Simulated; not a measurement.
# MnB: the cost of one run

Method: DFT PBE, scalar-relativistic, plane waves, PAW.

## Step 1: Starting point

It takes space group Pnma (No. 62, orthorhombic). The conventional cell has a = 5.560 Å, b = 2.977 Å, c = 4.145 Å, α = 90.00°, β = 90.00°, γ = 90.00°. Mn (site symmetry m) is surrounded by 7 B at 2.18 to 2.27 Å. B (site symmetry m) is surrounded by 2 B at 1.80 Å and 7 Mn at 2.18 to 2.27 Å.

Structure file:

```cif
data_structure
_symmetry_space_group_name_H-M 'Pnma'
_symmetry_Int_Tables_number 62
_cell_length_a 5.5600
_cell_length_b 2.9770
_cell_length_c 4.1450
_cell_angle_alpha 90.000
_cell_angle_beta 90.000
_cell_angle_gamma 90.000
_cell_volume 68.61
loop_
_atom_site_label
_atom_site_type_symbol
_atom_site_symmetry_multiplicity
_atom_site_Wyckoff_symbol
_atom_site_fract_x
_atom_site_fract_y
_atom_site_fract_z
_atom_site_occupancy
Mn1 Mn 4 c 0.18000 0.25000 0.12500 1
B1 B 4 c 0.03100 0.25000 0.61400 1
```

(A quick probe on a coarse mesh, which set the mesh and smearing, is not shown.)

## Step 3: Coarse relaxation

Contents of input.yaml:

```yaml
crystal:
  lattice:
    - [5.56, 0.0, 0.0]
    - [0.0, 2.977, 0.0]
    - [0.0, 0.0, 4.145]
  atoms:
    - { symbol: Mn, position: [0.18, 0.25, 0.125], spin: 2.12 }
    - { symbol: Mn, position: [0.32, 0.75, 0.625], spin: 2.12 }
    - { symbol: Mn, position: [0.68, 0.25, 0.375], spin: 2.12 }
    - { symbol: Mn, position: [0.82, 0.75, 0.875], spin: 2.12 }
    - { symbol: B, position: [0.031, 0.25, 0.614] }
    - { symbol: B, position: [0.469, 0.75, 0.114] }
    - { symbol: B, position: [0.531, 0.25, 0.886] }
    - { symbol: B, position: [0.969, 0.75, 0.386] }
basis:
  ecutwfc: 420
kpoints:
  mp_grid: { grid: [4, 6, 4] }
hamiltonian:
  xc: pbe
scf:
  occupations: { method: gaussian, width: 0.1 }
  lower_state_search: "off"
output:
  forces: true
  stress: true
  eigenvalues: true
  populations: true
magnetization:
  spin_polarized: true
relax:
  adjacent_minimum: "off"
  f_tol: 0.04
  max_steps: 70
  cell: { stress_tol: 0.4 }
```

The run is started by

```sh
> dft run input.yaml --threads 1 --pin off --max-ram 2560MiB --backend cpu --events-out ev --progress --plain --runs-dir out
```

Q: Estimate wall time and peak memory on 1 thread of Intel Xeon Platinum 8488C (Sapphire Rapids), shared host.

About 64 s, with a peak of 0.52 GiB.
